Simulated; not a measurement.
# BaPtP: the cost of one run

Computed with an electronic-structure code (DFT r²SCAN, scalar-relativistic, plane waves, PAW (the target; the first runs use scalar-relativistic PBE), unless a step's input says otherwise).

**1. The structure to begin with**

It takes space group P2_13 (No. 198, cubic). The conventional cell has a = 6.587 Å, b = 6.587 Å, c = 6.587 Å, α = 90.00°, β = 90.00°, γ = 90.00°. Around Ba (site symmetry 3) lie 4 P at 3.15 to 3.30 Å and 7 Pt at 3.30 to 3.65 Å. P (site symmetry 3) has 3 Pt at 2.37 Å and 4 Ba at 3.15 to 3.30 Å as nearest neighbours. Pt (site symmetry 3) is surrounded by 3 P at 2.37 Å.

Coordinates:

```cif
data_structure
_symmetry_space_group_name_H-M 'P2_13'
_symmetry_Int_Tables_number 198
_cell_length_a 6.5872
_cell_length_b 6.5872
_cell_length_c 6.5872
_cell_angle_alpha 90.000
_cell_angle_beta 90.000
_cell_angle_gamma 90.000
_cell_volume 285.82
loop_
_atom_site_label
_atom_site_type_symbol
_atom_site_symmetry_multiplicity
_atom_site_Wyckoff_symbol
_atom_site_fract_x
_atom_site_fract_y
_atom_site_fract_z
_atom_site_occupancy
Ba1 Ba 4 a 0.63895 0.36105 0.86105 1
P1 P 4 a 0.58463 0.91537 0.08463 1
Pt1 Pt 4 a 0.15058 0.34942 0.65058 1
```

**2. Full relaxation (PBE, 4×4×4 mesh)**

The input, input.yaml:

```yaml
crystal:
  lattice:
    - [6.58716757, 0.0, 0.0]
    - [0.0, 6.58716757, 0.0]
    - [0.0, 0.0, 6.58716757]
  atoms:
    - { symbol: Ba, position: [0.63895078, 0.36104922, 0.86104922] }
    - { symbol: Ba, position: [0.36104922, 0.86104922, 0.63895078] }
    - { symbol: Ba, position: [0.13895078, 0.13895078, 0.13895078] }
    - { symbol: Ba, position: [0.86104922, 0.63895078, 0.36104922] }
    - { symbol: P, position: [0.58463334, 0.91536666, 0.08463334] }
    - { symbol: P, position: [0.08463334, 0.58463334, 0.91536666] }
    - { symbol: P, position: [0.91536666, 0.08463334, 0.58463334] }
    - { symbol: P, position: [0.41536666, 0.41536666, 0.41536666] }
    - { symbol: Pt, position: [0.15057656, 0.34942344, 0.65057656] }
    - { symbol: Pt, position: [0.65057656, 0.15057656, 0.34942344] }
    - { symbol: Pt, position: [0.84942344, 0.84942344, 0.84942344] }
    - { symbol: Pt, position: [0.34942344, 0.65057656, 0.15057656] }
basis:
  ecutwfc: 420
  ecutrho_ratio: 4
kpoints:
  mp_grid: { grid: [4, 4, 4] }
hamiltonian:
  xc: pbe
scf:
  occupations: { method: gaussian, width: 0.05 }
output:
  forces: true
  stress: true
  eigenvalues: true
relax:
  f_tol: 0.03
  max_steps: 60
  cell: { stress_tol: 0.3 }
```

Command:

```bash
> dft run input.yaml --threads 4 --pin off --max-ram 10240MiB --backend cpu --events-out ev --progress --plain --runs-dir out
```

Q: Estimate wall time and peak memory on 4 threads of Intel Xeon 6975P-C (Granite Rapids), shared host.

About 11 s, with a peak of 0.91 GiB.
